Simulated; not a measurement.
# Ca2SnO3: the cost of one run

Computed with an electronic-structure code (DFT PBE, scalar-relativistic, plane waves, PAW, unless a step's input says otherwise).

2 further runs of the same task are left out: 1 that didn't finish, 1 set aside as unsound or not needed.

### 1 Starting point

It takes space group Cmmm (No. 65, orthorhombic). The conventional cell has a = 4.862 Å, b = 10.453 Å, c = 3.815 Å, α = 90.00°, β = 90.00°, γ = 90.00°. Around Ca (site symmetry m2m) lie 5 O at 2.06 to 2.53 Å. Around Sn (site symmetry mmm) lie 6 O at 2.42 to 2.43 Å. Around O (site symmetry mmm) lie 2 Sn at 2.43 Å and 4 Ca at 2.53 Å. O (site symmetry m2m) has 3 Ca at 2.06 to 2.44 Å and 2 Sn at 2.42 Å in its first shell of neighbours.

Coordinates:

```cif
data_structure
_symmetry_space_group_name_H-M 'Cmmm'
_symmetry_Int_Tables_number 65
_cell_length_a 4.8619
_cell_length_b 10.4528
_cell_length_c 3.8153
_cell_angle_alpha 90.000
_cell_angle_beta 90.000
_cell_angle_gamma 90.000
_cell_volume 193.89
loop_
_atom_site_label
_atom_site_type_symbol
_atom_site_symmetry_multiplicity
_atom_site_Wyckoff_symbol
_atom_site_fract_x
_atom_site_fract_y
_atom_site_fract_z
_atom_site_occupancy
Ca1 Ca 4 j 0.00000 0.34050 0.50000 1
Sn1 Sn 2 a 0.00000 0.00000 0.00000 1
O1 O 2 b 0.50000 0.00000 0.00000 1
O2 O 4 j 0.00000 0.14310 0.50000 1
```

A structure generator made this guess: species swapped into a database cell of Li2PrO3 (Cmmm, No. 65), with Ca on the Li sites and Sn on the Pr sites. Its size is a rough estimate.

### 2 A first look at the guess

The input, input.yaml:

```yaml
crystal:
  lattice:
    - [2.43094913, -5.22640404, 0.0]
    - [2.43094913, 5.22640404, 0.0]
    - [0.0, 0.0, 3.81527445]
  atoms:
    - { symbol: Ca, position: [0.6595, 0.3405, 0.5] }
    - { symbol: Ca, position: [0.3405, 0.6595, 0.5] }
    - { symbol: Sn, position: [0.0, 0.0, 0.0] }
    - { symbol: O, position: [0.5, 0.5, 0.0] }
    - { symbol: O, position: [0.85689999, 0.14310001, 0.5] }
    - { symbol: O, position: [0.14310001, 0.85689999, 0.5] }
basis:
  ecutwfc: 420
kpoints:
  mp_grid: { grid: [4, 4, 4] }
hamiltonian:
  xc: pbe
scf:
  occupations: { method: gaussian, width: 0.1 }
  lower_state_search: "off"
output:
  forces: true
  stress: true
  eigenvalues: true
```

Launch:

```bash
> dft run input.yaml --threads 1 --pin off --max-ram 2560MiB --backend cpu --events-out ev --progress --plain --runs-dir out
```

Q: Estimate wall time and peak memory on 1 thread of Intel Xeon at 2.50GHz (Skylake/Cascade Lake), shared host.

About 8.6 s, with a peak of 0.4 GiB.
